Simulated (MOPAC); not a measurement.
**C2HBBr2 (SMILES BrB1C=C1Br) at 4 levels**

We compute a comparison of 4 runs (AM1, MNDO, PM6, PM7) of C2HBBr2. 

Program for the calculation: MOPAC 23.2.5.

## 1. The system as given

C2HBBr2 has 6 atoms, charge 0, and is taken as a singlet. SMILES: `BrB1C=C1Br`. Geometry: a rough force-field guess.

Bond lengths: Br1–B2 2.002 Å, B2–C3 1.467 Å, B2–C4 1.531 Å, C3–C4 1.360 Å, C4–Br5 1.911 Å, C3–H6 1.117 Å. Angles: Br1–B2–C3 151.0°, Br1–B2–C4 155.0°, C3–B2–C4 53.9°, B2–C3–C4 65.4°, B2–C4–C3 60.7°, B2–C4–Br5 144.9°, C3–C4–Br5 154.1°, B2–C3–H6 149.2°, C4–C3–H6 145.2°.

## 2. Energy and gradient at AM1 (run 1)

Input file calc.mop:

```
AM1 DISP GRADIENTS BONDS 1SCF AUX(PRECISION=6) THREADS=1
gradient of C2HBBr2

Br -1.565500 1 -2.339300 1 -0.150300 1
B -0.431100 1 -0.698600 1 0.016500 1
C 0.643500 1 0.057000 1 0.670200 1
C 0.103900 1 0.668300 1 -0.418100 1
Br -0.141000 1 2.131700 1 -1.622900 1
H 1.432300 1 0.116800 1 1.458400 1
```

Launch:

```sh
$ mopac calc.mop
```

calc.out:

```text
MOPAC v23.2.5
AM1 CALCULATION RESULTS
[...]
           Empirical Formula: C2 H Br2 B  =     6 atoms
      MOLECULAR POINT GROUP   :   Cs
[...]
     SCF FIELD WAS ACHIEVED
[...]
                              SUM =         76.26846 KCAL/MOL = FINAL HEAT OF FORMATION
          TOTAL ENERGY            =      -1043.35035 EV
          ELECTRONIC ENERGY       =      -2383.98547 EV
          CORE-CORE REPULSION     =       1340.63512 EV
          COSMO AREA              =        138.97 SQUARE ANGSTROMS
          COSMO VOLUME            =        125.05 CUBIC ANGSTROMS
          GRADIENT NORM           =        171.84776          =       70.15655 PER ATOM
          IONIZATION POTENTIAL    =         10.303796 EV
          HOMO LUMO ENERGIES (EV) =        -10.304 -0.541
          NO. OF FILLED LEVELS    =         13
          MOLECULAR WEIGHT        =        195.6479         POINT GROUP:  Cs
[...]
                             CARTESIAN COORDINATES
   1   Br       -1.565500000    -2.339300000    -0.150300000
   2    B       -0.431100000    -0.698600000     0.016500000
   3    C        0.643500000     0.057000000     0.670200000
   4    C        0.103900000     0.668300000    -0.418100000
   5   Br       -0.141000000     2.131700000    -1.622900000
   6    H        1.432300000     0.116800000     1.458400000
           Empirical Formula: C2 H Br2 B  =     6 atoms
      MOLECULAR POINT GROUP   :   Cs
[...]
              NET ATOMIC CHARGES AND DIPOLE CONTRIBUTIONS
  ATOM NO.   TYPE          CHARGE      No. of ELECS.   s-Pop       p-Pop
    1         Br          -0.002681        7.0027     1.97285     5.02983
    2          B           0.155770        2.8442     1.19488     1.64935
    3          C          -0.181253        4.1813     1.29861     2.88265
    4          C          -0.248909        4.2489     1.32162     2.92729
    5         Br           0.102580        6.8974     1.97050     4.92692
    6          H           0.174494        0.8255     0.82551
 DIPOLE           X         Y         Z       TOTAL
 POINT-CHG.     0.144    -0.193     0.353     0.428
 HYBRID         0.802     0.633     0.439     1.112
 SUM            0.946     0.440     0.792     1.310
[...]
 * JOB ENDED NORMALLY *
[...]
```

Wall time 0.04 s (1 thread of Arm Neoverse N1, shared host).

## 3. Energy and gradient at MNDO (run 2)

Input file c2hbbr2.mop:

```
MNDO 1SCF BONDS DISP GRADIENTS AUX(PRECISION=6) THREADS=1
C2HBBr2

Br -1.565500 1 -2.339300 1 -0.150300 1
B -0.431100 1 -0.698600 1 0.016500 1
C 0.643500 1 0.057000 1 0.670200 1
C 0.103900 1 0.668300 1 -0.418100 1
Br -0.141000 1 2.131700 1 -1.622900 1
H 1.432300 1 0.116800 1 1.458400 1
```

Launch:

```sh
$ mopac c2hbbr2.mop
```

c2hbbr2.out:

```text
MOPAC v23.2.5
MNDO CALCULATION RESULTS
[...]
           Empirical Formula: C2 H Br2 B  =     6 atoms
      MOLECULAR POINT GROUP   :   Cs
[...]
     SCF FIELD WAS ACHIEVED
[...]
                              SUM =         60.30905 KCAL/MOL = FINAL HEAT OF FORMATION
          TOTAL ENERGY            =      -1033.25463 EV
          ELECTRONIC ENERGY       =      -2376.53278 EV
          CORE-CORE REPULSION     =       1343.27815 EV
          COSMO AREA              =        138.97 SQUARE ANGSTROMS
          COSMO VOLUME            =        125.05 CUBIC ANGSTROMS
          GRADIENT NORM           =        176.04368          =       71.86953 PER ATOM
          IONIZATION POTENTIAL    =         10.827767 EV
          HOMO LUMO ENERGIES (EV) =        -10.828 -0.905
          NO. OF FILLED LEVELS    =         13
          MOLECULAR WEIGHT        =        195.6479         POINT GROUP:  Cs
[...]
                             CARTESIAN COORDINATES
   1   Br       -1.565500000    -2.339300000    -0.150300000
   2    B       -0.431100000    -0.698600000     0.016500000
   3    C        0.643500000     0.057000000     0.670200000
   4    C        0.103900000     0.668300000    -0.418100000
   5   Br       -0.141000000     2.131700000    -1.622900000
   6    H        1.432300000     0.116800000     1.458400000
           Empirical Formula: C2 H Br2 B  =     6 atoms
      MOLECULAR POINT GROUP   :   Cs
[...]
              NET ATOMIC CHARGES AND DIPOLE CONTRIBUTIONS
  ATOM NO.   TYPE          CHARGE      No. of ELECS.   s-Pop       p-Pop
    1         Br          -0.014758        7.0148     1.98660     5.02816
    2          B          -0.035910        3.0359     1.20523     1.83068
    3          C          -0.023838        4.0238     1.25482     2.76902
    4          C          -0.045789        4.0458     1.28712     2.75867
    5         Br           0.010079        6.9899     1.98862     5.00130
    6          H           0.110216        0.8898     0.88978
 DIPOLE           X         Y         Z       TOTAL
 POINT-CHG.     0.840     0.298     0.717     1.144
 HYBRID         0.437     0.468     0.164     0.661
 SUM            1.277     0.766     0.881     1.730
[...]
 * JOB ENDED NORMALLY *
[...]
```

Wall time 0.04 s (1 thread of Arm Neoverse N1, shared host).

Run 3 isn't shown in full; the table further down has it.

## 4. Energy and gradient at PM7 (run 4)

Input file job.mop:

```
PM7 1SCF DISP GRADIENTS BONDS AUX(PRECISION=9) THREADS=1
C2HBBr2, PM7

Br -1.565500 1 -2.339300 1 -0.150300 1
B -0.431100 1 -0.698600 1 0.016500 1
C 0.643500 1 0.057000 1 0.670200 1
C 0.103900 1 0.668300 1 -0.418100 1
Br -0.141000 1 2.131700 1 -1.622900 1
H 1.432300 1 0.116800 1 1.458400 1
```

Launch:

```sh
$ mopac job.mop
```

job.out:

```text
MOPAC v23.2.5
PM7 CALCULATION RESULTS
[...]
           Empirical Formula: C2 H Br2 B  =     6 atoms
      MOLECULAR POINT GROUP   :   Cs
[...]
     SCF FIELD WAS ACHIEVED
[...]
                              SUM =         40.94496 KCAL/MOL = FINAL HEAT OF FORMATION
          TOTAL ENERGY            =       -759.37266 EV
          ELECTRONIC ENERGY       =      -2016.70898 EV
          CORE-CORE REPULSION     =       1257.33633 EV
          COSMO AREA              =        138.97 SQUARE ANGSTROMS
          COSMO VOLUME            =        125.05 CUBIC ANGSTROMS
          GRADIENT NORM           =        122.89570          =       50.17196 PER ATOM
          IONIZATION POTENTIAL    =          9.809076 EV
          HOMO LUMO ENERGIES (EV) =         -9.809 -1.660
          NO. OF FILLED LEVELS    =         13
          MOLECULAR WEIGHT        =        195.6479         POINT GROUP:  Cs
[...]
                             CARTESIAN COORDINATES
   1   Br       -1.565500000    -2.339300000    -0.150300000
   2    B       -0.431100000    -0.698600000     0.016500000
   3    C        0.643500000     0.057000000     0.670200000
   4    C        0.103900000     0.668300000    -0.418100000
   5   Br       -0.141000000     2.131700000    -1.622900000
   6    H        1.432300000     0.116800000     1.458400000
           Empirical Formula: C2 H Br2 B  =     6 atoms
      MOLECULAR POINT GROUP   :   Cs
[...]
              NET ATOMIC CHARGES AND DIPOLE CONTRIBUTIONS
  ATOM NO.   TYPE          CHARGE      No. of ELECS.   s-Pop       p-Pop       d-Pop
    1         Br          -0.166282        7.1663     1.94238     5.22212     0.00178
    2          B           0.078439        2.9216     0.58916     2.33240
    3          C          -0.134580        4.1346     1.13208     3.00250
    4          C          -0.064835        4.0648     1.14803     2.91680
    5         Br           0.080561        6.9194     1.95309     4.96312     0.00323
    6          H           0.206697        0.7933     0.79330
 DIPOLE           X         Y         Z       TOTAL
 POINT-CHG.     2.007     2.301     0.643     3.120
 HYBRID         0.092     0.149     0.026     0.177
 SUM            2.099     2.450     0.669     3.295
[...]
 * JOB ENDED NORMALLY *
[...]
```

Wall time 0.04 s (1 thread of Arm Neoverse N1, shared host).

## 5. All runs side by side

| run | level | heat of formation (kcal/mol) | dipole moment (D) | HOMO energy (eV) | LUMO energy (eV) | wall time |
| --- | --- | --- | --- | --- | --- | --- |
| 1 | AM1 | 76.27 | 1.31 | -10.30 | -0.54 | 0.04 s |
| 2 | MNDO | 60.31 | 1.73 | -10.83 | -0.91 | 0.04 s |
| 3 | PM6 | 55.42 | 1.51 | -10.05 | -1.36 | 0.04 s |
| 4 | PM7 | 40.94 | 3.29 | -9.81 | -1.66 | 0.04 s |

## 6. Results

| quantity | value |
| --- | --- |
| run 4: total energy | -27.90643 Eh |
| run 4: dipole moment | 3.29 D |
| run 4: HOMO energy | -9.81 eV |
| run 4: LUMO energy | -1.66 eV |
| run 4: HOMO–LUMO gap | 8.15 eV |
| run 4: dispersion energy | -2.94 kJ/mol |
| run 4: heat of formation at this unrelaxed shape | 40.9 kcal/mol |
| run 4: largest force on an atom | 3.023 eV/Å |

In words: The dipole moment runs from 1.31 D (AM1) to 3.29 D (PM7). The HOMO–LUMO gap runs from 8.15 eV (PM7) to 9.92 eV (MNDO). All runs together took 0.16 s, the longest 0.04 s.
